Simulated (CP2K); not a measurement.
**CH4ClGeO (SMILES [CH3][Ge]([OH])[Cl]) at AM1**

Aim: the energy change on altering one bond length of CH4ClGeO at AM1, from 2 runs. 

Program for the calculation: CP2K 2026.2.

3 further runs of the same task are left out: 3 that didn't finish.

**1. The structure to begin with**

CH4ClGeO: 8 atoms, total charge 0, spin state doublet. As SMILES, `[CH3][Ge]([OH])[Cl]`. The coordinates come from a PBE0-D4/def2-TZVP relaxation. This is one conformer, not always the lowest.

Bond lengths: C1–Ge2 1.958 Å, Ge2–O3 1.780 Å, Ge2–Cl4 2.184 Å, C1–H5 1.090 Å, C1–H6 1.092 Å, C1–H7 1.089 Å, O3–H8 0.961 Å. Angles: C1–Ge2–O3 104.8°, C1–Ge2–Cl4 109.0°, O3–Ge2–Cl4 106.9°, Ge2–C1–H5 109.2°, Ge2–C1–H6 107.2°, Ge2–C1–H7 109.9°, Ge2–O3–H8 113.2°, H5–C1–H6 110.0°, H5–C1–H7 110.2°, H6–C1–H7 110.2°.

**2. A single-point energy at AM1**

Input file gas.inp:

```
&FORCE_EVAL
    METHOD QUICKSTEP
    &DFT
        MULTIPLICITY 2
        UNRESTRICTED_KOHN_SHAM T
        ! Quickstep
        &QS
            METHOD AM1
            EPS_DEFAULT 1.0E-10
            &SE
                &COULOMB
                    CUTOFF [angstrom] 50
                    RC_RANGE [angstrom] 0
                &END COULOMB
                &EXCHANGE
                    CUTOFF [angstrom] 50
                    RC_RANGE [angstrom] 0
                &END EXCHANGE
            &END SE
        &END QS
        &POISSON
            PERIODIC NONE
            POISSON_SOLVER ANALYTIC
        &END POISSON
        &SCF
            SCF_GUESS ATOMIC
            EPS_SCF 1.0E-07
            MAX_SCF 100
            ADDED_MOS 2
            &DIAGONALIZATION
                ALGORITHM STANDARD
            &END DIAGONALIZATION
            &MIXING
                METHOD DIRECT_P_MIXING
                ALPHA 0.4
            &END MIXING
        &END SCF
        ! extra output
        &PRINT
            &MOMENTS
                PERIODIC F
                REFERENCE COM
                MAX_MOMENT 1
            &END MOMENTS
            &MO ON
                ENERGIES T
                OCCUPATION_NUMBERS T
                NDIGITS 6
                &EACH
                    QS_SCF 0
                &END EACH
                ADD_LAST NUMERIC
            &END MO
            &HIRSHFELD OFF
            &END HIRSHFELD
        &END PRINT
    &END DFT
    &SUBSYS
        &CELL
            ABC 14.2 16.3 14.5
            PERIODIC NONE
        &END CELL
        &COORD
            C      7.340100     9.673600     7.574750
            Ge     6.608600     7.885000     7.893350
            O      7.984700     6.933900     8.500650
            Cl     6.023000     7.006400     5.981250
            H      7.689600    10.090900     8.518750
            H      8.177000     9.561100     6.883050
            H      6.575300    10.314700     7.139750
            H      7.854700     5.985300     8.417750
        &END COORD
    &END SUBSYS
&END FORCE_EVAL

&GLOBAL
    PROJECT gas
    RUN_TYPE ENERGY
    PRINT_LEVEL MEDIUM
&END GLOBAL
```

Started as:

```sh
OMP_NUM_THREADS=1 cp2k.psmp gas.inp > gas.out
```

The program printed:

```text
CP2K| version string:                                       CP2K version 2026.2
[...]
 GLOBAL| Method name                                                        CP2K
[...]
 GLOBAL| Run type                                                         ENERGY
[...]
                             - Atoms:                                          8
[...]
                             - Spherical basis functions:                     20
[...]
 Number of electrons:                                                         13
[...]
     1 P_Mix/Diag. 0.40E+00    0.0     0.40275964       -30.6649364176 -3.07E+01
[...]
    26 DIIS/Diag.  0.80E-07    0.0     0.00000010       -35.3360167755 -1.35E-13
  *** SCF run converged in    26 steps ***
  Core-core repulsion energy [eV]:                           1335.82164559336184
  Core Hamiltonian energy [eV]:                             -1581.92327122856250
  Two-electron integral energy [eV]:                        -1430.88058161109757
  Electronic energy [eV]:                                   -2297.36356203411106
  Total energy [eV]:                                         -961.54191644074956
  Atomic reference energy [eV]:                               957.57678549061961
  Heat of formation [kcal/mol]:                               -91.43809917983688
[...]
 SE_DIPOLE| Moment [Debye]          0.82541221      -0.57666981      -1.91499378
 SE_DIPOLE| Derivative [a.u.]       0.00000000       0.00000000       0.00000000
 ENERGY| Total FORCE_EVAL ( QS ) energy [hartree]            -35.336016775533309
[...]
```

It took 0.26 s on 1 thread of Arm Neoverse V2, shared host.

**3. The distorted shape, same level**

Input file mol.inp:

```
&GLOBAL
 PROJECT mol
 RUN_TYPE ENERGY
 PRINT_LEVEL MEDIUM
&END GLOBAL

&FORCE_EVAL
 METHOD Quickstep
 &DFT
  MULTIPLICITY 2
  LSD T
  &QS
   METHOD AM1
   EPS_DEFAULT 1.0E-10
   &SE
    &COULOMB
     CUTOFF [angstrom] 50
     RC_RANGE [angstrom] 0
    &END COULOMB
    &EXCHANGE
     CUTOFF [angstrom] 50
     RC_RANGE [angstrom] 0
    &END EXCHANGE
   &END SE
  &END QS
  &POISSON
   PERIODIC NONE
   POISSON_SOLVER ANALYTIC
  &END POISSON
  &SCF
   SCF_GUESS ATOMIC
   EPS_SCF 1.0E-07
   MAX_SCF 100
   ADDED_MOS 2
   &DIAGONALIZATION
    ALGORITHM STANDARD
   &END DIAGONALIZATION
   &MIXING
    METHOD DIRECT_P_MIXING
    ALPHA 0.4
   &END MIXING
  &END SCF
  &PRINT
   &MOMENTS
    PERIODIC F
    REFERENCE COM
    MAX_MOMENT 1
   &END MOMENTS
   &MO ON
    ENERGIES T
    OCCUPATION_NUMBERS T
    NDIGITS 6
    &EACH
     QS_SCF 0
    &END EACH
    ADD_LAST NUMERIC
   &END MO
   &HIRSHFELD OFF
   &END HIRSHFELD
  &END PRINT
 &END DFT
 &SUBSYS
  &CELL
   ABC 14.4 16.6 14.7
   PERIODIC NONE
  &END CELL
  &COORD
   C      7.329838     9.966262     7.592706
   Ge     6.598339     8.177662     7.911306
   O      8.387262     6.941238     8.700794
   Cl     6.012738     7.299063     5.999206
   H      7.679338    10.383562     8.536706
   H      8.166739     9.853762     6.901006
   H      6.565038    10.607362     7.157706
   H      8.257262     5.992638     8.617894
  &END COORD
 &END SUBSYS
&END FORCE_EVAL
```

Started as:

```sh
OMP_NUM_THREADS=1 cp2k.psmp -i mol.inp -o mol.out
```

The program printed:

```text
CP2K| version string:                                       CP2K version 2026.2
[...]
 GLOBAL| Method name                                                        CP2K
[...]
 GLOBAL| Run type                                                         ENERGY
[...]
                             - Atoms:                                          8
[...]
                             - Spherical basis functions:                     20
[...]
 Number of electrons:                                                         13
[...]
     1 P_Mix/Diag. 0.40E+00    0.0     0.41332780       -30.7827947992 -3.08E+01
[...]
    39 DIIS/Diag.  0.48E-07    0.0     0.00000007       -35.2756224261 -1.21E-13
  *** SCF run converged in    39 steps ***
  Core-core repulsion energy [eV]:                           1255.74519280520985
  Core Hamiltonian energy [eV]:                             -1572.49043050290470
  Two-electron integral energy [eV]:                        -1286.30652983737718
  Electronic energy [eV]:                                   -2215.64369542159329
  Total energy [eV]:                                         -959.89850261638355
  Atomic reference energy [eV]:                               957.57678549061961
  Heat of formation [kcal/mol]:                               -53.54007307278809
[...]
 SE_DIPOLE| Moment [Debye]          1.69819556      -1.27166606      -1.22875630
 SE_DIPOLE| Derivative [a.u.]       0.00000000       0.00000000       0.00000000
 ENERGY| Total FORCE_EVAL ( QS ) energy [hartree]            -35.275622426130532
[...]
```

Run time: 0.28 s. Hardware: 1 thread of Arm Neoverse V2, shared host.

**4. Summary of results**

At AM1:

```
                                                          quantity           value
                                         first shape: total energy    -35.33602 Eh
                                        first shape: dipole moment          2.16 D
                   first shape: HOMO energy (highest over α and β)        -9.75 eV
                    first shape: LUMO energy (lowest over α and β)        -1.69 eV
                                    first shape: heat of formation  -91.4 kcal/mol
                                     distorted shape: total energy    -35.27562 Eh
                                    distorted shape: dipole moment          2.45 D
               distorted shape: HOMO energy (highest over α and β)        -9.99 eV
                distorted shape: LUMO energy (lowest over α and β)        -2.17 eV
                                distorted shape: heat of formation  -53.5 kcal/mol
energy change with the Ge2–O3 bond stretched from 1.780 to 2.313 Å        1.643 eV
```

In words: With the Ge2–O3 bond stretched from 1.780 to 2.313 Å the energy rises by 1.64 eV (159 kJ/mol). The first shape isn't relaxed at this level, so the change isn't measured from a minimum.
